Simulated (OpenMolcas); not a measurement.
# A workflow on SiAsNH6 (SMILES N[AsH][SiH3])

We compute the energy (HF/ANO-RCC-MB), then a single-point energy (CASSCF(2,2)/ANO-RCC-VDZP), then the energy along one coordinate (CASPT2(2,2)/ANO-RCC-VDZP), then an energy scan (SC-NEVPT2(2,2)/ANO-RCC-VDZP), then the energy along one coordinate (MC-PDFT[tPBE](2,2)/ANO-RCC-VDZP) of SiAsNH6. 

Program for the calculation: OpenMolcas 26.06.

**1. The molecule**

SiAsNH6: 9 atoms, total charge 0, spin state singlet. As SMILES, `N[AsH][SiH3]`. Geometry: relaxed at PBE0-D4/def2-TZVP. This is one conformer, not always the lowest.

Bond lengths: N1–As2 1.864 Å, As2–Si3 2.365 Å, N1–H4 1.011 Å, N1–H5 1.011 Å, As2–H6 1.537 Å, Si3–H7 1.488 Å, Si3–H8 1.485 Å, Si3–H9 1.489 Å. Some angles: N1–As2–Si3 95.0°, N1–As2–H6 101.5°, Si3–As2–H6 91.9°, As2–N1–H4 110.5°, As2–N1–H5 114.1°, As2–Si3–H7 108.9°, As2–Si3–H8 109.3°, As2–Si3–H9 111.1°, H4–N1–H5 108.7°, H7–Si3–H8 109.3°.

**2. A single-point energy at HF/ANO-RCC-MB (DKH2) (run 1)**

Input file input.xyz:

```xyz
9

N     -1.101100     0.719000    -1.145600
As     0.735100     0.438100    -0.988900
Si     0.557300    -1.064700     0.828600
H     -1.303700     1.291400    -1.954300
H     -1.525300     1.144300    -0.332300
H      1.144100     1.592600    -0.059800
H      1.889500    -1.194000     1.477900
H      0.123900    -2.393300     0.326700
H     -0.431200    -0.579700     1.830600
```

Input file step1.inp:

```
* AsH6NSi Hartree-Fock

&gateway
 coord=input.xyz
 basis=ANO-RCC-MB
 group=NoSym

&seward

&scf
 prorbitals=0

&localisation
 occupied
 freeze
 pipek-mezey

&localisation
 fileorb=$Project.LocOrb
 virtual
 pipek-mezey
```

On the command line:

```
$ export MOLCAS_MEM=1860
$ pymolcas step1.inp > step1.log
```

What it wrote:

```text
--- Start Module: gateway ---
[...]
--- Stop Module: gateway /rc=_RC_ALL_IS_WELL_ ---
[...]
      Basis functions           38
[...]
       Convergence after  10 Iterations
[...]
::    Total SCF energy                              -2606.2134113055
[...]
      Total spin, S                                     0.0000000000
[...]
      Total electronic charge=   60.000000
      Total            charge=   -0.000000
[...]
      Dipole Moment (debye):
      Origin of the operator (angstrom)=    0.4485    0.1054   -0.5340
                   X= -6.4316E-01               Y=  1.6099E+00               Z=  6.6330E-01           Total=  1.8562E+00
      Quadrupole Moment (debye*angstrom):
[...]
--- Start Module: localisation ---
[...]
--- Stop Module: localisation /rc=_RC_ALL_IS_WELL_ ---
--- Start Module: localisation ---
[...]
--- Stop Module: localisation /rc=_RC_ALL_IS_WELL_ ---
[...]
```

Run time: 4.5 s. Hardware: 1 thread of Intel Xeon 6975P-C (Granite Rapids), shared host; peak memory 0.42 GiB.

**3. The energy at CASSCF(2,2)/ANO-RCC-VDZP (DKH2, RICD fitting) (run 2)**

input.xyz is that of step 2.

Input file step2.input:

```
&GATEWAY
 COORD=input.xyz
 BASIS=ANO-RCC-MB
 GROUP=NoSym

&SEWARD

&RASSCF
 FILEORB=$CurrDir/step1.LocOrb
 ALTER=2
 1 27 30
 1 31 35
 SPIN=1
 NACTEL=2 0 0
 INACTIVE=29
 RAS2=2
 ORBLISTING=Nothing
>>> COPY $Project.RunFile RUNFIL1
>>> COPY $Project.RasOrb INPORB

&GATEWAY
 COORD=input.xyz
 BASIS=ANO-RCC-VDZP
 GROUP=NoSym
 RICD

&SEWARD
>>> COPY $Project.RunFile RUNFIL2

&EXPBAS

&RASSCF
 FILEORB=$Project.ExpOrb
 SPIN=1
 NACTEL=2 0 0
 INACTIVE=29
 RAS2=2
 ORBLISTING=Nothing
 ORBAPPEAR=Compact
```

On the command line:

```
$ export MOLCAS_MEM=1860
$ pymolcas step2.input > step2.log
```

What it wrote:

```text
--- Start Module: gateway ---
[...]
--- Stop Module: gateway /rc=_RC_ALL_IS_WELL_ ---
[...]
      Basis functions           38
[...]
      Number of active orbitals                  2
[...]
      Spin quantum number                      0.0
[...]
      Active orbitals                            2
[...]
      Number of CSFs                             3
[...]
      Number of root(s) required                 1
[...]
      Convergence after  9 iterations
[...]
      printout of CI-coefficients larger than  0.05 for root  1
      energy=   -2606.227444
      conf/sym  11     Coeff  Weight
             1  20   0.99371 0.98745
             3  02  -0.11202 0.01255
      Natural orbitals and occupation numbers for root  1
      sym 1:   1.974901   0.025099
      ************************************************************************************************************************
      *                                                    Final results                                                     *
[...]
::    RASSCF root number  1 Total energy:  -2606.22744401
[...]
      Basis functions           89
[...]
--- Start Module: expbas ---
[...]
--- Stop Module: expbas /rc=_RC_ALL_IS_WELL_ ---
--- Start Module: rasscf ---
[...]
      Convergence after 12 iterations
[...]
      Natural orbitals and occupation numbers for root  1
      sym 1:   1.981295   0.018705
      ************************************************************************************************************************
      *                                                    Final results                                                     *
[...]
::    RASSCF root number  1 Total energy:  -2606.48885654
[...]
      Total electronic charge=   60.000000
      Total            charge=   -0.000000
[...]
      Dipole Moment (debye):
      Origin of the operator (angstrom)=    0.4485    0.1054   -0.5340
                   X= -1.4892E-01               Y=  1.1235E+00               Z=  5.1594E-01           Total=  1.2453E+00
      Quadrupole Moment (debye*angstrom):
[...]
--- Stop Module: rasscf /rc=_RC_ALL_IS_WELL_ ---
[...]
```

Run time: 11 s. Hardware: 1 thread of Intel Xeon 6975P-C (Granite Rapids), shared host; peak memory 0.42 GiB.

**4. The energy along one coordinate at CASPT2(2,2)/ANO-RCC-VDZP (DKH2, RICD fitting, ipea shift 0.25 Eh, pt2 variant SS) (run 3)**

Input file step3.inp:

```
>>> EXPORT MOLCAS_PRINT=2
>>> COPY $CurrDir/step2.RasOrb $Project.RasOrb
>>> ForEach K in (1, 2, 3, 4, 5, 6, 7, 8, 9)
&GATEWAY
Coord = $CurrDir/point$K.xyz
Basis = ANO-RCC-VDZP
Group = NoSym
RICD
&SEWARD
&RASSCF
FileOrb = $Project.RasOrb
Spin = 1
Nactel = 2 0 0
Inactive = 29
Ras2 = 2
OrbListing = Nothing
OrbAppear = Compact
&CASPT2
Imaginary = 0.2
Frozen = 15
>>> EndDo
```

On the command line:

```
$ export MOLCAS_MEM=1860
$ pymolcas step3.inp > step3.log
```

What it wrote:

```text
[...]
      Basis functions           89
[...]
      Number of active orbitals                  2
[...]
      Spin quantum number                      0.0
[...]
      Active orbitals                            2
[...]
      Number of CSFs                             3
[...]
      Number of root(s) required                 1
[...]
      Convergence after 12 iterations
[...]
      Natural orbitals and occupation numbers for root  1
      sym 1:   1.987142   0.012858
      ************************************************************************************************************************
      *                                                    Final results                                                     *
[...]
::    RASSCF root number  1 Total energy:  -2606.47772876
[...]
::    CASPT2 Root  1     Total energy:  -2606.89029354
[...]
      Convergence after 13 iterations
[...]
      Natural orbitals and occupation numbers for root  1
      sym 1:   1.981277   0.018723
      ************************************************************************************************************************
      *                                                    Final results                                                     *
[...]
      Convergence after 12 iterations
[...]
      Natural orbitals and occupation numbers for root  1
      sym 1:   1.809386   0.190614
      ************************************************************************************************************************
      *                                                    Final results                                                     *
[...]
      Convergence after 11 iterations
[...]
      Natural orbitals and occupation numbers for root  1
      sym 1:   1.620290   0.379710
      ************************************************************************************************************************
      *                                                    Final results                                                     *
[...]
      Convergence after 11 iterations
[...]
      Natural orbitals and occupation numbers for root  1
      sym 1:   1.344381   0.655619
      ************************************************************************************************************************
      *                                                    Final results                                                     *
[...]
::    RASSCF root number  1 Total energy:  -2606.35804450
[...]
::    CASPT2 Root  1     Total energy:  -2606.76181643
[...]
      Convergence after 11 iterations
[...]
::    RASSCF root number  1 Total energy:  -2606.35367805
[...]
::    CASPT2 Root  1     Total energy:  -2606.75676741
[...]
```

It took 65 s on 1 thread of Intel Xeon 6975P-C (Granite Rapids), shared host; peak memory 0.24 GiB.

The scan, from its lowest point:

| H7–Si3 (Å) | energy (kJ/mol) |
| --- | --- |
| 1.339 | 26.3 |
| 1.488 | 0.0 |
| 1.636 | 13.7 |
| 1.860 | 68.4 |
| 2.157 | 156.3 |
| 2.529 | 250.6 |
| 2.975 | 322.7 |
| 3.570 | 363.6 |
| 4.463 | 376.9 |

**5. The energy along one coordinate at SC-NEVPT2(2,2)/ANO-RCC-VDZP (DKH2, RICD fitting, pt2 variant SC-NEVPT2) (run 4)**

Input file step4.input:

```
>>> COPY $CurrDir/step2.RasOrb $Project.RasOrb
>>> ForEach K in (1, 2, 3, 4, 5, 6, 7, 8, 9)

&GATEWAY
 COORD
 $CurrDir/point$K.xyz
 BASIS
 ANO-RCC-VDZP
 GROUP
 NoSym
 RICD

&SEWARD

&RASSCF
 FILEORB
 $Project.RasOrb
 SPIN
 1
 NACTEL
 2 0 0
 INACTIVE
 29
 RAS2
 2
 ORBLISTING
 Nothing
 ORBAPPEAR
 Compact

&CASPT2
 SC-NEVPT2
 FROZEN
 15
>>> EndDo
```

On the command line:

```
$ export MOLCAS_MEM=1860
$ pymolcas step4.input > step4.log
```

What it wrote:

```text
[...]
      Basis functions           89
[...]
      Number of active orbitals                  2
[...]
      Spin quantum number                      0.0
[...]
      Active orbitals                            2
[...]
      Number of CSFs                             3
[...]
      Number of root(s) required                 1
[...]
      Convergence after 12 iterations
[...]
      printout of CI-coefficients larger than  0.05 for root  1
      energy=   -2606.477729
      conf/sym  11     Coeff  Weight
             1  20   0.99678 0.99357
             3  02  -0.08018 0.00643
      Natural orbitals and occupation numbers for root  1
      sym 1:   1.987142   0.012858
      ************************************************************************************************************************
      *                                                    Final results                                                     *
[...]
::    RASSCF root number  1 Total energy:  -2606.47772876
[...]
      E2 (Variational):          -0.4076282717
[...]
::    SC-NEVPT2 Root  1     Total energy:  -2606.88533618
[...]
      Convergence after 13 iterations
[...]
      Natural orbitals and occupation numbers for root  1
      sym 1:   1.981277   0.018723
      ************************************************************************************************************************
      *                                                    Final results                                                     *
[...]
      Convergence after 12 iterations
[...]
      Natural orbitals and occupation numbers for root  1
      sym 1:   1.809386   0.190614
      ************************************************************************************************************************
      *                                                    Final results                                                     *
[...]
      Convergence after 11 iterations
[...]
      Natural orbitals and occupation numbers for root  1
      sym 1:   1.620290   0.379710
      ************************************************************************************************************************
      *                                                    Final results                                                     *
[...]
      Convergence after 11 iterations
[...]
::    RASSCF root number  1 Total energy:  -2606.35804450
[...]
::    SC-NEVPT2 Root  1     Total energy:  -2606.76031212
[...]
      Convergence after 11 iterations
[...]
::    RASSCF root number  1 Total energy:  -2606.35367805
[...]
      E2 (Variational):          -0.4018803122
[...]
      Reference weight:           0.86010
[...]
::    SC-NEVPT2 Root  1     Total energy:  -2606.75555836
[...]
```

Wall time 63 s (1 thread of Intel Xeon 6975P-C (Granite Rapids), shared host); peak memory 0.24 GiB.

The scan, from its lowest point:

| H7–Si3 (Å) | energy (kJ/mol) |
| --- | --- |
| 1.339 | 28.0 |
| 1.488 | 0.0 |
| 1.636 | 12.4 |
| 1.860 | 65.7 |
| 2.157 | 152.3 |
| 2.529 | 245.5 |
| 2.975 | 316.6 |
| 3.570 | 356.2 |
| 4.463 | 368.7 |

**6. The energy along one coordinate at MC-PDFT[tPBE](2,2)/ANO-RCC-VDZP (DKH2, RICD fitting) (run 5)**

Input file step5.input:

```
>>> COPY $CurrDir/step2.RasOrb $Project.RasOrb
>>> ForEach K in (1, 2, 3, 4, 5, 6, 7, 8, 9)

&GATEWAY
 Coord
 $CurrDir/point$K.xyz
 Basis
 ANO-RCC-VDZP
 Group
 NoSym
 RICD

&SEWARD

&RASSCF
 FileOrb
 $Project.RasOrb
 Spin
 1
 Nactel
 2 0 0
 Inactive
 29
 Ras2
 2
 OrbListing
 Nothing
 OrbAppear
 Compact

&MCPDFT
 KSDFT
 T:PBE
>>> EndDo
```

On the command line:

```
$ export MOLCAS_MEM=1860
$ pymolcas step5.input > step5.log
```

What it wrote:

```text
--- Start Module: gateway ---
[...]
      Basis functions           89
[...]
      Number of active orbitals                  2
[...]
      Spin quantum number                      0.0
[...]
      Active orbitals                            2
[...]
      Number of CSFs                             3
[...]
      Number of root(s) required                 1
[...]
      Convergence after 12 iterations
[...]
      printout of CI-coefficients larger than  0.05 for root  1
      energy=   -2606.477729
      conf/sym  11     Coeff  Weight
             1  20   0.99678 0.99357
             3  02  -0.08018 0.00643
      Natural orbitals and occupation numbers for root  1
      sym 1:   1.987142   0.012858
      ************************************************************************************************************************
      *                                                    Final results                                                     *
[...]
::    RASSCF root number  1 Total energy:  -2606.47772876
[...]
::    MCPDFT root number  1 Total energy:  -2608.63363440
[...]
      Convergence after 13 iterations
[...]
      Natural orbitals and occupation numbers for root  1
      sym 1:   1.981277   0.018723
      ************************************************************************************************************************
      *                                                    Final results                                                     *
[...]
      Convergence after 12 iterations
[...]
      Natural orbitals and occupation numbers for root  1
      sym 1:   1.809386   0.190614
      ************************************************************************************************************************
      *                                                    Final results                                                     *
[...]
      Convergence after 11 iterations
[...]
      Natural orbitals and occupation numbers for root  1
      sym 1:   1.620290   0.379710
      ************************************************************************************************************************
      *                                                    Final results                                                     *
[...]
      Convergence after 11 iterations
[...]
::    RASSCF root number  1 Total energy:  -2606.35804450
[...]
::    MCPDFT root number  1 Total energy:  -2608.50119671
[...]
      Convergence after 11 iterations
[...]
::    RASSCF root number  1 Total energy:  -2606.35367805
[...]
      Total electronic charge=   60.000000
      Total            charge=   -0.000000
[...]
::    MCPDFT root number  1 Total energy:  -2608.49675099
[...]
```

It took 67 s on 1 thread of Intel Xeon 6975P-C (Granite Rapids), shared host; peak memory 0.24 GiB.

The scan, from its lowest point:

| H7–Si3 (Å) | energy (kJ/mol) |
| --- | --- |
| 1.339 | 27.9 |
| 1.488 | 0.0 |
| 1.636 | 12.0 |
| 1.860 | 64.7 |
| 2.157 | 152.1 |
| 2.529 | 250.0 |
| 2.975 | 329.6 |
| 3.570 | 375.6 |
| 4.463 | 387.3 |

**7. Results**

| quantity | value |
| --- | --- |
| run 1, HF/ANO-RCC-MB: total energy | -2606.21341 Eh |
| run 1, HF/ANO-RCC-MB: dipole moment | 1.86 D |
| run 1, HF/ANO-RCC-MB: HOMO energy | -10.44 eV |
| run 1, HF/ANO-RCC-MB: LUMO energy | 3.57 eV |
| run 1, HF/ANO-RCC-MB: HOMO–LUMO gap | 14.01 eV |
| run 2, CASSCF(2,2)/ANO-RCC-VDZP: total energy | -2606.48886 Eh |
| run 2, CASSCF(2,2)/ANO-RCC-VDZP: dipole moment (CASSCF density) | 1.25 D |
| run 3, CASPT2(2,2)/ANO-RCC-VDZP: lowest energy of the scan | -2606.90032 Eh |
| run 4, SC-NEVPT2(2,2)/ANO-RCC-VDZP: lowest energy of the scan | -2606.89600 Eh |
| run 5, MC-PDFT[tPBE](2,2)/ANO-RCC-VDZP: lowest energy of the scan | -2608.64427 Eh |
